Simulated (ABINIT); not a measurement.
# RhN (Pm-3m) in ABINIT: further runs

Aim: see how the results for RhN move with the level of theory and the settings. Levels: r2SCAN+U, LDA+U. Tasks: single point.

All numbers are computed with ABINIT 10.8.3 (patched build); they aren't measurements. Logs are shortened: lines on timing, memory, paths and dates and some standing lists are left out, and cuts for length are marked. The log counts tension as positive stress, the text compression.

### 1 Starting point

The structure is cubic, space group Pm-3m (No. 221). The conventional cell has a = 2.666 Å, b = 2.666 Å, c = 2.666 Å, α = 90.00°, β = 90.00°, γ = 90.00°. Rh (site symmetry m-3m) is surrounded by 8 N at 2.31 Å. N (site symmetry m-3m) has 8 Rh at 2.31 Å as nearest neighbours.

The cell comes from a database or a generator and needn't be the stable form of this composition.

### 2 Single point, r2SCAN+U, collinear spin, ferromagnetic start

run.abi

```
# Pseudopotentials
pp_dirpath "./"
pseudos "Rh.GGA_PBE-JTH.xml, N.GGA_PBE-JTH.xml"

# Structure
acell 5.038759616 5.038759616 5.038759616
rprim
     1.0000000000     0.0000000000     0.0000000000
     0.0000000000     1.0000000000     0.0000000000
     0.0000000000     0.0000000000     1.0000000000
ntypat 2
znucl 45 7
natom 2
typat 1 2
xred
     0.0000000000     0.0000000000     0.0000000000
     0.5000000000     0.5000000000     0.5000000000

# Plane-wave basis
ecut 26.0
pawecutdg 48.0

# k points
kptopt 1
ngkpt 7 7 7
nshiftk 1
shiftk 0.0 0.0 0.0

# Exchange and correlation
ixc -497498
usekden 1
pawxcdev 0

# Bands and occupations
nband 15
occopt 7
tsmear 0.00183747

# Spin
nsppol 2
spinat
     0.0000000000     0.0000000000     4.0000000000
     0.0000000000     0.0000000000     0.0000000000

# DFT+U
usepawu 1
lpawu 2 -1
upawu 6.0 0.0 eV
jpawu 0.0 0.0 eV

# SCF cycle
nstep 100
tolvrs 1.0e-7

# Output
iomode 3
prtwf 0
prtden 0
prteig 0
prtebands 0
```

Potentials or basis: JTH PAW PBE v2.0.

Run with:

```sh
$ abinit run.abi > log 2>&1
```

run.abo:

```text
.Version 10.8.3 of ABINIT
 Symmetries : space group Pm -3 m (#221); Bravais cP (primitive cubic)
================================================================================
 Values of the parameters that define the memory need of the present run
     intxc =       0    ionmov =       0      iscf =      17    lmnmax =      18
     lnmax =       6     mgfft =      24  mpssoang =       3    mqgrid =    3001
     natom =       2  nloc_mem =       2    nspden =       2   nspinor =       1
    nsppol =       2      nsym =      48    n1xccc =       1    ntypat =       2
    occopt =       7   xclevel =       2
       mpw =         819          nfft =       13824          nkpt =          20
 PAW method is used; the additional fine FFT grid is defined by:
   mgfftf=        32    nfftf =     32768
================================================================================
================================================================================

--------------------------------------------------------------------------------
------------- Echo of variables that govern the present computation ------------
--------------------------------------------------------------------------------
 -outvars: echo values of preprocessed input variables --------
            acell      5.0387596160E+00  5.0387596160E+00  5.0387596160E+00 Bohr
              amu      1.02905500E+02  1.40067400E+01
             ecut      2.60000000E+01 Hartree
              ixc     -497498
         kptrlatt        7    0    0      0    7    0      0    0    7
          kptrlen      3.52713173E+01
            lpawu           2      -1
            natom           2
            nband          15
            ngfft          24      24      24
          ngfftdg          32      32      32
             nkpt          20
           nspden           2
           nsppol           2
            nstep         100
             nsym          48
           ntypat           2
           occopt           7
        pawecutdg      4.80000000E+01 Hartree
         pawxcdev           0
           prtden           0
        prtebands           0
           prteig           0
          prtkden           1
            prtwf           0
          spgroup         221
           spinat      0.0000000000E+00  0.0000000000E+00  4.0000000000E+00
                       0.0000000000E+00  0.0000000000E+00  0.0000000000E+00
           tolvrs      1.00000000E-07
           tsmear      1.83747000E-03 Hartree
            typat      1  2
            upawu      2.20495933E-01  0.00000000E+00 Hartree
          usekden           1
          usepawu           1
           useylm           1
           xangst      0.0000000000E+00  0.0000000000E+00  0.0000000000E+00
                       1.3331983791E+00  1.3331983791E+00  1.3331983791E+00
            xcart      0.0000000000E+00  0.0000000000E+00  0.0000000000E+00
                       2.5193798080E+00  2.5193798080E+00  2.5193798080E+00
             xred      0.0000000000E+00  0.0000000000E+00  0.0000000000E+00
                       5.0000000000E-01  5.0000000000E-01  5.0000000000E-01
            znucl       45.00000    7.00000

================================================================================

 chkinp: Checking input parameters for consistency.

================================================================================
== DATASET  1 ==================================================================

--- !DatasetInfo
iteration_state: {dtset: 1, }
dimensions: {natom: 2, nkpt: 20, mband: 15, nsppol: 2, nspinor: 1, nspden: 2, mpw: 819, }
cutoff_energies: {ecut:  26.0, pawecutdg:  48.0, }
electrons: {nelect:   2.20000000E+01, charge:   0.00000000E+00, occopt:   7.00000000E+00, tsmear:   1.83747000E-03, }
meta: {optdriver: 0, ionmov: 0, optcell: 0, iscf: 17, paral_kgb: 0, }
...

 Real(R)+Recip(G) space primitive vectors, cartesian coordinates (Bohr,Bohr^-1):
 R(1)=  5.0387596  0.0000000  0.0000000  G(1)=  0.1984615  0.0000000  0.0000000
 R(2)=  0.0000000  5.0387596  0.0000000  G(2)=  0.0000000  0.1984615  0.0000000
 R(3)=  0.0000000  0.0000000  5.0387596  G(3)=  0.0000000  0.0000000  0.1984615
 Unit cell volume ucvol=  1.2792956E+02 bohr^3
 Angles (23,13,12)=  9.00000000E+01  9.00000000E+01  9.00000000E+01 degrees

 Coarse grid specifications (used for wave-functions):

 getcut: wavevector=  0.0000  0.0000  0.0000  ngfft=  24  24  24
         ecut(hartree)=     26.000   => boxcut(ratio)=   2.07508

 Fine grid specifications (used for densities):

 getcut: wavevector=  0.0000  0.0000  0.0000  ngfft=  32  32  32
         ecut(hartree)=     48.000   => boxcut(ratio)=   2.03629
[... 137 lines left out ...]
    Atom    Radius    up_density   dn_density  Total(up+dn)  Diff(up-dn)
    1 Rh   2.21251     8.472524     6.371102     14.843627     2.101422
    2  N   1.20497     1.210500     1.291617      2.502117    -0.081117
 ------------------------------------------------------------------------------------------------------------
  Sum:                 9.683024     7.662720     17.345744     2.020305
 Total magnetization (from the atomic spheres):                2.020305
 Total magnetization (exact up - dn):                          2.000004

 ---------- DFT+U DATA ---------------------------------------------------

 ====== For Atom     1, occupations for correlated orbitals. lpawu =   2

 Atom   1. Occ. for lpawu and for spin  1 =   4.30142
 Atom   1. Occ. for lpawu and for spin  2 =   2.17457
 => On atom   1,  local Mag. for lpawu is       -2.126857

 == Occupation matrix for correlated orbitals:

 Occupation matrix for spin  1
     0.84583    0.00000    0.00000    0.00000    0.00000
     0.00000    0.84583    0.00000    0.00000    0.00000
     0.00000    0.00000    0.88197    0.00000    0.00000
     0.00000    0.00000    0.00000    0.84583    0.00000
     0.00000    0.00000    0.00000    0.00000    0.88197

 Occupation matrix for spin  2
     0.15325    0.00000    0.00000    0.00000    0.00000
     0.00000    0.15325    0.00000    0.00000    0.00000
     0.00000    0.00000    0.85740    0.00000    0.00000
     0.00000    0.00000    0.00000    0.15325    0.00000
     0.00000    0.00000    0.00000    0.00000    0.85740

================================================================================

 ----iterations are completed or convergence reached----

 Mean square residual over all n,k,spin=   15.279E-09; max=  43.101E-07
 reduced coordinates (array xred) for    2 atoms
       0.000000000000      0.000000000000      0.000000000000
       0.500000000000      0.500000000000      0.500000000000
 rms dE/dt=  0.0000E+00; max dE/dt=  0.0000E+00; dE/dt below (all hartree)
    1       0.000000000000      0.000000000000      0.000000000000
    2       0.000000000000      0.000000000000      0.000000000000

 cartesian coordinates (angstrom) at end:
    1      0.00000000000000     0.00000000000000     0.00000000000000
    2      1.33319837909832     1.33319837909832     1.33319837909832

 cartesian forces (hartree/bohr) at end:
    1     -0.00000000000000    -0.00000000000000    -0.00000000000000
    2     -0.00000000000000    -0.00000000000000    -0.00000000000000
 frms,max,avg= 0.0000000E+00 0.0000000E+00   0.000E+00  0.000E+00  0.000E+00 h/b

 cartesian forces (eV/Angstrom) at end:
    1     -0.00000000000000    -0.00000000000000    -0.00000000000000
    2     -0.00000000000000    -0.00000000000000    -0.00000000000000
 frms,max,avg= 0.0000000E+00 0.0000000E+00   0.000E+00  0.000E+00  0.000E+00 e/A
 length scales=  5.038759616000  5.038759616000  5.038759616000 bohr
              =  2.666396758197  2.666396758197  2.666396758197 angstroms
 Fermi (or HOMO) energy (hartree) =   0.58978   Average Vxc (hartree)=  -0.52915
 Magnetization (Bohr magneton)=  2.00000000E+00
 Total spin up =  1.20000000E+01   Total spin down =  1.00000000E+01
 Eigenvalues (hartree) for nkpt=  20  k points, SPIN UP:
 kpt#   1, nband= 15, wtk=  0.00292, kpt=  0.0000  0.0000  0.0000 (reduced coord)
  -2.47194   -1.25814   -1.25814   -1.25814   -0.08121    0.27091    0.27091    0.40207
   0.40207    0.40207    0.53159    0.53159    0.53159    0.74328    1.21713
      occupation numbers for kpt#   1
   1.00000    1.00000    1.00000    1.00000    1.00000    1.00000    1.00000    1.00000
   1.00000    1.00000    1.00000    1.00000    1.00000    0.00000    0.00000
 prteigrs : prtvol=0 or 1, do not print more k-points.

 Eigenvalues (hartree) for nkpt=  20  k points, SPIN DOWN:
 kpt#   1, nband= 15, wtk=  0.00292, kpt=  0.0000  0.0000  0.0000 (reduced coord)
  -2.38475   -1.16547   -1.16547   -1.16547   -0.09001    0.30609    0.30609    0.52100
   0.52100    0.52100    0.66939    0.66939    0.66939    0.76466    1.22247
      occupation numbers for kpt#   1
   1.00000    1.00000    1.00000    1.00000    1.00000    1.00000    1.00000    1.00000
   1.00000    1.00000    0.00000    0.00000    0.00000    0.00000    0.00000
 prteigrs : prtvol=0 or 1, do not print more k-points.

--- !EnergyTerms
iteration_state     : {dtset: 1, }
comment             : Components of total free energy in Hartree
kinetic             :  2.10191167128664E+01
hartree             :  2.05252260590591E+01
xc                  : -7.60427771967012E+00
Ewald energy        : -1.01933868823568E+02
psp_core            :  4.31851085830735E+00
local_psp           : -7.94565197295796E+01
PAW spherical_terms :  3.80412738048048E+01
internal            : -1.05090538837780E+02
'-kT*entropy'       : -1.85739781356655E-05
total_energy        : -1.05090557411759E+02
total_energy_eV     : -2.85965974853680E+03
...

--- !EnergyTermsDC
iteration_state     : {dtset: 1, }
comment             : '"Double-counting" decomposition of free energy'
band_energy         : -7.45647231462321E+00
Ewald energy        : -1.01933868823568E+02
psp_core            :  4.31851085830735E+00
xc_dc               : -1.80158991895769E+01
PAW spherical_terms :  1.79971791710071E+01
internal            : -1.05090550298454E+02
'-kT*entropy'       : -1.85739781356655E-05
total_energy_dc     : -1.05090568872432E+02
total_energy_dc_eV  : -2.85966006039762E+03
...

--- !EnergyTermsWithPAWCore
iteration_state     : {dtset: 1, }
comment             : 'Components of total free energy, including PAW core contributions'
Total energy        : -4.83932780139740E+03
Total energy DC     : -4.83932781285807E+03
Total energy (eV)   : -1.31684817974739E+05
Total energy DC (eV): -1.31684818286599E+05
...

 Cartesian components of stress tensor (hartree/bohr^3)
  sigma(1 1)= -1.52991313E-03  sigma(3 2)=  0.00000000E+00
  sigma(2 2)= -1.52991313E-03  sigma(3 1)=  0.00000000E+00
  sigma(3 3)= -1.52991313E-03  sigma(2 1)=  0.00000000E+00

-Cartesian components of stress tensor (GPa)         [Pressure=  4.5012E+01 GPa]
- sigma(1 1)= -4.50115983E+01  sigma(3 2)=  0.00000000E+00
- sigma(2 2)= -4.50115983E+01  sigma(3 1)=  0.00000000E+00
- sigma(3 3)= -4.50115983E+01  sigma(2 1)=  0.00000000E+00

== END DATASET(S) ==============================================================
================================================================================

 -outvars: echo values of variables after computation  --------
            acell      5.0387596160E+00  5.0387596160E+00  5.0387596160E+00 Bohr
           etotal     -1.0509056887E+02
            fcart     -0.0000000000E+00 -0.0000000000E+00 -0.0000000000E+00
                      -0.0000000000E+00 -0.0000000000E+00 -0.0000000000E+00
           strten     -1.5299131304E-03 -1.5299131304E-03 -1.5299131304E-03
                       0.0000000000E+00  0.0000000000E+00  0.0000000000E+00
           xangst      0.0000000000E+00  0.0000000000E+00  0.0000000000E+00
                       1.3331983791E+00  1.3331983791E+00  1.3331983791E+00
             xred      0.0000000000E+00  0.0000000000E+00  0.0000000000E+00
                       5.0000000000E-01  5.0000000000E-01  5.0000000000E-01
 Calculation completed.
```

Run time: 3.1 min. Hardware: 1 thread of Arm Neoverse V2, shared host; peak memory 0.14 GiB.

What came out:

| Property | Result |
| --- | --- |
| Free energy | -2859.6601 eV |
| Pressure | 45.0 GPa |
| Band gap on the k mesh | none (metal or under the smearing width) |
| Net moment | 2.00 μB per cell |
| Site moments | Rh +2.10; N -0.08 μB |
| Valence electrons inside the program's atomic spheres | Rh 14.84; N 2.50 |

Eigenvalues of the final occupation matrices:
```
  site  spin  trace               eigenvalues
atom 1     1   4.30  0.85 0.85 0.85 0.88 0.88
atom 1     2   2.17  0.15 0.15 0.15 0.86 0.86
```

Caveat: the pressure on the cell as given is tens of GPa; totals of a meta-GGA on PAW files have another zero than those of a GGA; the PAW data sets were made with another functional, which shifts forces and pressure a little. The state reached can hang on the start; a lower one may exist.

[end of part 1 of 2]
